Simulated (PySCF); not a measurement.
**One shape, several levels: C2H9B2P (SMILES B/C=C\[BH2-][PH3+])**

Wanted: a comparison of 4 runs (HF/STO-3G, HF/def2-SVP, PBE0/def2-SVP, SVWN5/pcseg-1) of C2H9B2P. The job is set up through a Python script.

The calculation is run with PySCF 2.14.0.

### Step 1. The molecule

The species is C2H9B2P (14 atoms), meant as a singlet with charge 0. As SMILES, `B/C=C\[BH2-][PH3+]`. The coordinates come from a GFN2-xTB relaxation. This is one conformer, not always the lowest.

Bond lengths: B1–C2 1.520 Å, C2–C3 1.352 Å, C3–B4 1.587 Å, B4–P5 1.927 Å, B1–H6 1.172 Å, B1–H7 1.181 Å, C2–H8 1.091 Å, C3–H9 1.091 Å, B4–H10 1.200 Å, B4–H11 1.200 Å, P5–H12 1.382 Å, P5–H13 1.382 Å, P5–H14 1.389 Å. Some angles: B1–C2–C3 127.4°, C2–C3–B4 134.3°, C3–B4–P5 119.6°, B1–C2–H8 117.0°, C3–C2–H8 115.5°, C2–B1–H6 120.7°, C2–B1–H7 121.2°, C2–C3–H9 115.4°, B4–C3–H9 110.3°, C3–B4–H10 111.1°.

### Step 2. Energy and gradient at HF/STO-3G (run 1)

File run.py:

```python
from pyscf import gto, scf

mol = gto.M(
    atom='''
B     -1.527910    -0.991240     0.922480
C     -0.163020    -1.635200     0.738590
C      0.928020    -1.095360     0.150070
B      1.238440     0.299170    -0.541260
P     -0.140020     1.642630    -0.636680
H     -2.402160    -1.578080     1.438250
H     -1.739430     0.111240     0.555040
H     -0.039320    -2.651030     1.116950
H      1.811800    -1.734460     0.125330
H      2.113990     0.882330     0.035580
H      1.525340     0.151100    -1.696840
H     -1.298510     1.526970    -1.382140
H     -0.663390     2.304690     0.458270
H      0.356170     2.767230    -1.283650
''',
    verbose=3,
    charge=0,
    basis='sto-3g',
    max_memory=1860,
)

mf = scf.RHF(mol)
mf.conv_tol = 1e-10
mf.kernel()
if not mf.converged:
    mf = mf.newton().run(mf.mo_coeff, mf.mo_occ)

etot = mf.e_tot
print(f'total energy: {etot:.8f} hartree')
grad = mf.nuc_grad_method().kernel()
mf.analyze()
```

On the command line:

```sh
OMP_NUM_THREADS=1 python run.py
```

What it wrote:

```text
converged SCF energy = -465.640995525632
[... 12 lines left out ...]
MO #3   energy= -10.9304192587739  occ= 2
[... 4 lines left out ...]
MO #8   energy= -5.23498633188542  occ= 2
[... 4 lines left out ...]
MO #13  energy= -0.643360697416797 occ= 2
[... 4 lines left out ...]
MO #18  energy= -0.445235819612455 occ= 2
[... 4 lines left out ...]
MO #23  energy= -0.271492372926097 occ= 2
[... 4 lines left out ...]
MO #28  energy= 0.462073277069756  occ= 0
[... 4 lines left out ...]
MO #33  energy= 0.790786266825686  occ= 0
[... 4 lines left out ...]
MO #38  energy= 1.10950207135009   occ= 0
[... 15 lines left out ...]
Dipole moment(X, Y, Z, Debye): -1.79172,  4.21612, -1.15189
```

Wall time 3.6 s (1 thread of Intel Xeon at 2.70GHz, shared host); peak memory 0.12 GiB.

### Step 3. Energy and gradient at HF/def2-SVP (run 2)

File mol.xyz:

```xyz
14
C2H9B2P
B     -1.527910    -0.991240     0.922480
C     -0.163020    -1.635200     0.738590
C      0.928020    -1.095360     0.150070
B      1.238440     0.299170    -0.541260
P     -0.140020     1.642630    -0.636680
H     -2.402160    -1.578080     1.438250
H     -1.739430     0.111240     0.555040
H     -0.039320    -2.651030     1.116950
H      1.811800    -1.734460     0.125330
H      2.113990     0.882330     0.035580
H      1.525340     0.151100    -1.696840
H     -1.298510     1.526970    -1.382140
H     -0.663390     2.304690     0.458270
H      0.356170     2.767230    -1.283650
```

File job.py:

```python
import pyscf.grad
from pyscf import gto, scf

molecule = gto.M(
    atom='mol.xyz',
    max_memory=1860,
    basis='def2-svp',
    verbose=4,
)

mf = scf.RHF(molecule)
mf.conv_tol = 1e-10
mf.kernel()
if not mf.converged:
    mf = mf.newton().run(mf.mo_coeff, mf.mo_occ)

e_final = mf.e_tot
print(f'total energy: {e_final:.8f} hartree')
grad = mf.Gradients().kernel()
mf.analyze()
```

On the command line:

```sh
OMP_NUM_THREADS=1 python job.py
```

What it wrote:

```text
PySCF version 2.14.0

[... 88 lines left out ...]
Two-electron Coulomb Energy =          408.078095232791725
[... 16 lines left out ...]
MO #14  energy= -0.639140064861375 occ= 2
[... 14 lines left out ...]
MO #29  energy= 0.214490526874228  occ= 0
[... 14 lines left out ...]
MO #44  energy= 0.547605595877791  occ= 0
[... 14 lines left out ...]
MO #59  energy= 0.900232339975348  occ= 0
[... 14 lines left out ...]
MO #74  energy= 1.36627436231961   occ= 0
[... 14 lines left out ...]
MO #89  energy= 1.93487452726013   occ= 0
[... 14 lines left out ...]
MO #104 energy= 2.44569131677846   occ= 0
[... 14 lines left out ...]
MO #119 energy= 3.62085272721714   occ= 0
[... 136 lines left out ...]
Dipole moment(X, Y, Z, Debye): -1.28957,  3.18211, -0.88780
```

Wall time 34 s (1 thread of Intel Xeon at 2.70GHz, shared host); peak memory 0.31 GiB.

### Step 4. Energy and forces at PBE0/def2-SVP (run 3)

File calc.py:

```python
# B/C=C\[BH2-][PH3+]
import pyscf.grad
from pyscf import gto, dft

mol = gto.M(
    atom='''
B     -1.527910    -0.991240     0.922480
C     -0.163020    -1.635200     0.738590
C      0.928020    -1.095360     0.150070
B      1.238440     0.299170    -0.541260
P     -0.140020     1.642630    -0.636680
H     -2.402160    -1.578080     1.438250
H     -1.739430     0.111240     0.555040
H     -0.039320    -2.651030     1.116950
H      1.811800    -1.734460     0.125330
H      2.113990     0.882330     0.035580
H      1.525340     0.151100    -1.696840
H     -1.298510     1.526970    -1.382140
H     -0.663390     2.304690     0.458270
H      0.356170     2.767230    -1.283650
''',
    max_memory=1860,
    charge=0,
    verbose=4,
    basis='def2-svp',
)

mf = dft.RKS(mol)
mf.xc = 'pbe0'
mf.conv_tol = 1e-10
mf.grids.level = 5
mf.kernel()
if not mf.converged:
    mf = mf.newton().run(mf.mo_coeff, mf.mo_occ)

e_tot = mf.e_tot
print(f'total energy: {e_tot:.8f} hartree')
grad = mf.Gradients().kernel()
mf.analyze()
```

On the command line:

```sh
OMP_NUM_THREADS=1 python calc.py
```

What it wrote:

```text
PySCF version 2.14.0

[... 100 lines left out ...]
Two-electron Coulomb Energy =          408.703539685700662
[... 16 lines left out ...]
MO #14  energy= -0.48176648668709  occ= 2
[... 14 lines left out ...]
MO #29  energy= 0.0976209480526964 occ= 0
[... 14 lines left out ...]
MO #44  energy= 0.376150417882182  occ= 0
[... 14 lines left out ...]
MO #59  energy= 0.702776027557479  occ= 0
[... 14 lines left out ...]
MO #74  energy= 1.11717876991492   occ= 0
[... 14 lines left out ...]
MO #89  energy= 1.67405995296433   occ= 0
[... 14 lines left out ...]
MO #104 energy= 2.14807184367162   occ= 0
[... 14 lines left out ...]
MO #119 energy= 3.27003554549806   occ= 0
[... 136 lines left out ...]
Dipole moment(X, Y, Z, Debye): -0.91820,  3.00153, -0.93738
```

It took 1.7 min on 1 thread of Intel Xeon at 2.70GHz, shared host; peak memory 1.3 GiB.

### Step 5. Energy and gradient at SVWN5/pcseg-1 (run 4)

File calc.py:

```python
import pyscf.grad
from pyscf import gto, dft

mol = gto.M(
    atom=[
    ('B', (-1.527910, -0.991240, 0.922480)),
    ('C', (-0.163020, -1.635200, 0.738590)),
    ('C', (0.928020, -1.095360, 0.150070)),
    ('B', (1.238440, 0.299170, -0.541260)),
    ('P', (-0.140020, 1.642630, -0.636680)),
    ('H', (-2.402160, -1.578080, 1.438250)),
    ('H', (-1.739430, 0.111240, 0.555040)),
    ('H', (-0.039320, -2.651030, 1.116950)),
    ('H', (1.811800, -1.734460, 0.125330)),
    ('H', (2.113990, 0.882330, 0.035580)),
    ('H', (1.525340, 0.151100, -1.696840)),
    ('H', (-1.298510, 1.526970, -1.382140)),
    ('H', (-0.663390, 2.304690, 0.458270)),
    ('H', (0.356170, 2.767230, -1.283650)),
],
    basis='pcseg-1',
    charge=0,
    max_memory=1860,
    spin=0,
    verbose=4,
)

mf = dft.RKS(mol, xc='svwn')
mf.grids.level = 5
mf.conv_tol = 1e-10
mf.kernel()
if not mf.converged:
    mf = mf.newton().run(mf.mo_coeff, mf.mo_occ)

e_tot = mf.e_tot
print('Final energy', e_tot)
grad = mf.Gradients().kernel()
mf.analyze()
```

On the command line:

```sh
OMP_NUM_THREADS=1 python calc.py
```

What it wrote:

```text
PySCF version 2.14.0

[... 105 lines left out ...]
Two-electron Coulomb Energy =          408.759599343514651
[... 16 lines left out ...]
MO #14  energy= -0.425428461597652 occ= 2
[... 14 lines left out ...]
MO #29  energy= 0.0194823027130107 occ= 0
[... 14 lines left out ...]
MO #44  energy= 0.303343537911887  occ= 0
[... 14 lines left out ...]
MO #59  energy= 0.603172927379073  occ= 0
[... 14 lines left out ...]
MO #74  energy= 1.23916441576625   occ= 0
[... 14 lines left out ...]
MO #89  energy= 1.80656066820541   occ= 0
[... 14 lines left out ...]
MO #104 energy= 2.34397809258458   occ= 0
[... 14 lines left out ...]
MO #119 energy= 3.38112250626033   occ= 0
[... 136 lines left out ...]
Dipole moment(X, Y, Z, Debye): -0.69749,  2.97139, -1.00047
```

Run time: 58 s. Hardware: 1 thread of Intel Xeon at 2.70GHz, shared host; peak memory 0.71 GiB.

### Step 6. The series

| run | level | integration grid | energy (Eh) | dipole moment (D) | HOMO energy (eV) | LUMO energy (eV) | wall time |
| --- | --- | --- | --- | --- | --- | --- | --- |
| 1 | HF/STO-3G | – | -465.640996 | 4.72 | -7.39 | 6.19 | 3.6 s |
| 2 | HF/def2-SVP | – | -470.813216 | 3.55 | -9.47 | 2.11 | 34 s |
| 3 | PBE0/def2-SVP | 5 | -472.103308 | 3.28 | -7.30 | -1.58 | 1.7 min |
| 4 | SVWN5/pcseg-1 | 5 | -469.952088 | 3.21 | -6.51 | -2.82 | 58 s |

### Step 7. What came out

| quantity | value |
| --- | --- |
| run 4: total energy | -469.95209 Eh |
| run 4: dipole moment | 3.21 D |
| run 4: HOMO energy | -6.51 eV |
| run 4: LUMO energy | -2.82 eV |
| run 4: HOMO–LUMO gap | 3.69 eV |
| run 4: largest force on an atom | 1.414 eV/Å |

**Reading.** The dipole moment (its size) runs from 3.21 D (SVWN5/pcseg-1) to 4.72 D (HF/STO-3G). The two ends differ in method and basis. The HOMO–LUMO gap runs from 3.69 eV (SVWN5/pcseg-1) to 13.58 eV (HF/STO-3G). Totals of different functionals can't be ranked against each other. In run 1 the basis is minimal, so the values are rough. All runs together took 3.3 min, the longest 1.7 min.
